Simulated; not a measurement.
# LiGa3: a trial structure relaxed, part 2 of 2

Aim: relax LiGa3 from this start, AlF3 type (R-3c, No. 167), and see where it ends.

DFT PBE, scalar-relativistic, plane waves, PAW. The steps go on from the part before.

## 4. Full relaxation

Contents of input.yaml:

```yaml
crystal:
  lattice:
    - [3.6109003284, 2.0847542766, 3.1437158594]
    - [-3.6109003284, 2.0847542766, 3.1437158594]
    - [0.0, -4.1695085533, 3.1437158594]
  atoms:
    - { symbol: Li, position: [0.5, 0.5, 0.5] }
    - { symbol: Li, position: [0.0, 0.0, 0.0] }
    - { symbol: Ga, position: [0.9904250553, 0.5095749447, 0.75] }
    - { symbol: Ga, position: [0.75, 0.9904250553, 0.5095749447] }
    - { symbol: Ga, position: [0.5095749447, 0.75, 0.9904250553] }
    - { symbol: Ga, position: [0.0095749447, 0.4904250553, 0.25] }
    - { symbol: Ga, position: [0.25, 0.0095749447, 0.4904250553] }
    - { symbol: Ga, position: [0.4904250553, 0.25, 0.0095749447] }
basis:
  ecutwfc: 420
kpoints:
  mp_grid: { grid: [6, 6, 6] }
hamiltonian:
  xc: pbe
scf:
  occupations: { method: gaussian, width: 0.1 }
output:
  forces: true
  stress: true
  eigenvalues: true
relax:
  adjacent_minimum: "off"
  f_tol: 0.01
  max_steps: 80
  cell: { stress_tol: 0.05 }
```

Started as:

```bash
dft run input.yaml --threads 1 --pin off --max-ram 2560MiB --backend cpu --events-out ev --progress --plain --runs-dir out
```

Output, cut to the lines that bear on the results:

```text
Warning: RAYON_NUM_THREADS=1 ignored (pool sized by the plan → 1); use --threads N
[...]
Pseudopotentials: kind: paw
Pseudopotential: Li, paw, valence charge 3, recommended cutoff 420 eV (normal), Li.paw
Pseudopotential: Ga, paw, valence charge 13, recommended cutoff 420 eV (normal), Ga.paw
Functional definition: PBE
[...]
Crystal: 8 atoms, lattice volume = 141.992 Å³
Basis set: ecut = 420 eV, 2759 PW (Γ), exchange–correlation on 72×72×72 points (8 copies of the dense FFT grid, shifted against one another)
Bands: 51, of which v1, the nominal top of the filled ones, is band 42 counted from 1 (41 counted from 0)
Symmetry: 12 space group operations
Space group: R-3c (ITA 167), of the structure as read, at distance tolerance 5.2e-5 Å
k-points: 32 of 216
[...]
SCF iter   1: F=—  HF=-23108.357444 eV  |F-HF|=—  |Δ(HF+E_count)|=         —  Δρ=2.64e-3  dr2=3.94e-3  ethr=1.77e-3  ⟨swp⟩=7.3  Hψ=6274  notcnv=0  defer=1
[...]
  F+E_penalty+E_count = -23108.35397283 eV   max|allowed force component| = 5.797e-4 eV/Å   (the final SCF, on the basis selected at the relaxed cell)
  cell:  # Å, volume = 141.8812 Å³
    - [3.606708509672733, 2.0823341289313744, 3.1485611943646195]
    - [-3.606708509672733, 2.0823341289313744, 3.1485611943646195]
    - [1.856872641096786e-33, -4.164668257912825, 3.1485611943315006]
  atoms:
    - { symbol: Li, position: [0.4999999999999999, 0.4999999999999999, 0.5000000000000001] }
    - { symbol: Li, position: [2.8822873351697238e-21, -1.588384565585939e-20, 1.3001558320889407e-20] }
    - { symbol: Ga, position: [0.9906554969534834, 0.5093445030465164, 0.75] }
    - { symbol: Ga, position: [0.75, 0.9906554969534835, 0.5093445030465164] }
    - { symbol: Ga, position: [0.5093445030465165, 0.7499999999999999, 0.9906554969534834] }
    - { symbol: Ga, position: [0.009344503046516434, 0.49065549695348354, 0.25000000000000006] }
    - { symbol: Ga, position: [0.24999999999999994, 0.009344503046516461, 0.49065549695348365] }
    - { symbol: Ga, position: [0.49065549695348354, 0.24999999999999997, 0.009344503046516434] }
```

Run time: 42 s. Hardware: 1 thread of Arm Neoverse V2, shared host; peak memory 0.48 GiB.

Relaxation path:

```
step  E - E(step 1) (eV/cell)  largest force component (eV/Å)  pressure (GPa)  volume (Å³)
   1                   0.0000                          0.0043           -0.03       141.99
   2                  -0.0002                          0.0006            0.01       141.88
   3                  -0.0002                          0.0006            0.01       141.88
```

Step 1 is the start. Step 3 repeats the geometry before it on a plane-wave basis chosen anew for that cell, so its energy need not be comparable with the rows above.

Lengths and angles in the start's conventional setting:

|  | before | after | change |
| --- | --- | --- | --- |
| a (Å) | 7.222 | 7.213 | -0.1 % |
| b (Å) | 7.222 | 7.213 | -0.1 % |
| c (Å) | 9.431 | 9.446 | +0.2 % |
| volume (Å³/atom) | 17.75 | 17.74 | -0.1 % |
| shortest distance (Å) | 2.615 | 2.614 | 0.0 % |
| space group (0.01 Å) | R-3c | R-3c | same |

Forces and stress were held to the start's 12 operations: a distortion of lower symmetry was not tested.

## 5. A further run, with the input changed

Contents of input.yaml:

```yaml
crystal:
  lattice:
    - [1.90858719, 1.10192333, 1.66614617]
    - [-1.90858719, 1.10192333, 1.66614617]
    - [0.0, -2.20384665, 1.66614617]
  atoms:
    - { symbol: Li, position: [0.5, 0.5, 0.5] }
    - { symbol: Li, position: [0.0, 0.0, 0.0] }
    - { symbol: Ga, position: [0.990655497, 0.509344503, 0.75] }
    - { symbol: Ga, position: [0.75, 0.990655497, 0.509344503] }
    - { symbol: Ga, position: [0.509344503, 0.75, 0.990655497] }
    - { symbol: Ga, position: [0.009344503, 0.490655497, 0.25] }
    - { symbol: Ga, position: [0.25, 0.009344503, 0.490655497] }
    - { symbol: Ga, position: [0.490655497, 0.25, 0.009344503] }
basis:
  ecutwfc: 420
kpoints:
  mp_grid: { grid: [6, 6, 6] }
hamiltonian:
  xc: pbe
scf:
  occupations: { method: gaussian, width: 0.1 }
  max_iter: 100
output:
  forces: true
  eigenvalues: true
  stress: true
```

Started as:

```bash
dft run input.yaml --threads 1 --pin off --max-ram 2560MiB --backend cpu --events-out ev --progress --plain --runs-dir out
```

Output, cut to the lines that bear on the results:

```text
Warning: RAYON_NUM_THREADS=1 ignored (pool sized by the plan → 1); use --threads N
[...]
[... 4 set-up lines as earlier in the session ...]
[...]
Crystal: 8 atoms, lattice volume = 21.025 Å³
Basis set: ecut = 420 eV, 419 PW (Γ), exchange–correlation on 40×40×40 points (8 copies of the dense FFT grid, shifted against one another)
Bands: 51, of which v1, the nominal top of the filled ones, is band 42 counted from 1 (41 counted from 0)
[... 1 set-up line as earlier in the session ...]
Space group: R-3c (ITA 167), of the structure as read, at distance tolerance 2.8e-5 Å
k-points: 32 of 216
[...]
SCF iter   1: F=—  HF=-22760.334877 eV  |F-HF|=—  |Δ(HF+E_count)|=         —  Δρ=7.46e-1  dr2=3.12e1  ethr=1.77e-3  ⟨swp⟩=26.3  Hψ=19662  notcnv=0  defer=37
[...]
SCF converged after 9 iterations
Free energy (F): -22700.764640 eV
[...]
E sigma→0 (E₀):  -22700.761439 eV
Entropy (-TS):   -0.006404 eV (-0.800 meV/atom)
Fermi energy:    73.978412 eV
[...]
--- Forces (eV/Å), atoms counted from 1 ---
  atom   1  Li     0.00000000    -0.00000000     0.00000000
  atom   2  Li    -0.00000000     0.00000000     0.00000000
  atom   3  Ga    13.83879261     0.00000000    -0.00000000
  atom   4  Ga    -6.91939630    11.98474596    -0.00000001
  atom   5  Ga    -6.91939630   -11.98474596     0.00000001
  atom   6  Ga   -13.83879261     0.00000000     0.00000000
  atom   7  Ga     6.91939630   -11.98474596     0.00000001
  atom   8  Ga     6.91939630    11.98474596    -0.00000001
[...]
--- Stress (GPa, compression-positive) ---
     6220.537974       0.000000      -0.000000
        0.000000    6220.537974      -0.000000
       -0.000000      -0.000000    5870.379585
  P = ⅓ Tr σ = 6103.8185 GPa (61038.185 kbar)
--- Band table (eV; the first three rows and the last of 32) ---
[...]
```

Run time: 6.8 s. Hardware: 1 thread of Arm Neoverse V2, shared host; peak memory 0.31 GiB.

## 6. A look at that input

The run converged and reported no error. It gives a pressure of 6104 GPa and a largest force of 13.8 eV/Å, far from the sound run.

Lengths in ångström are taken as bohr, or scaled as if they were, so every distance is 0.53 of its value. The shortest distance in the input is 1.38 Å, between atoms 3 (Ga) and 6 (Ga).

Fix: give the lengths in the unit that the input reads.

```
    run     ending   energy change  pressure (GPa)  gap (eV)  force (eV/Å)  cycles   time
 step 4  converged               0             0.0      0.00          0.00       -   42 s
altered  converged  +50.95 eV/atom          6103.8      0.00         13.84       9  6.8 s
```

Changing the structure moves the energy by +50.95 eV/atom, and the pressure goes from 0.0 to 6103.8 GPa and the largest force goes from 0.00 to 13.84 eV/Å.

## 7. Results

What follows sums up all 2 parts. Changes of volume or cell count from the first structure of part 1.

Formation energies count from the elements, computed with the same settings in runs not shown here.

```
                          quantity                                                                       value
               cell (conventional)  a = 7.213 Å, b = 7.213 Å, c = 9.446 Å, α = 90.00°, β = 90.00°, γ = 120.00°
                       space group                                                              R-3c (No. 167)
                            volume                                                               17.74 Å³/atom
                   gap on the mesh                                                                none (metal)
formation energy from the elements                                                              -0.107 eV/atom
```

In words: The space group stayed R-3c, and from the first guess the volume went from 17.66 to 17.74 Å³/atom. With -0.11 eV/atom it lies under the elements, which doesn't yet make it stable against other compounds of them.
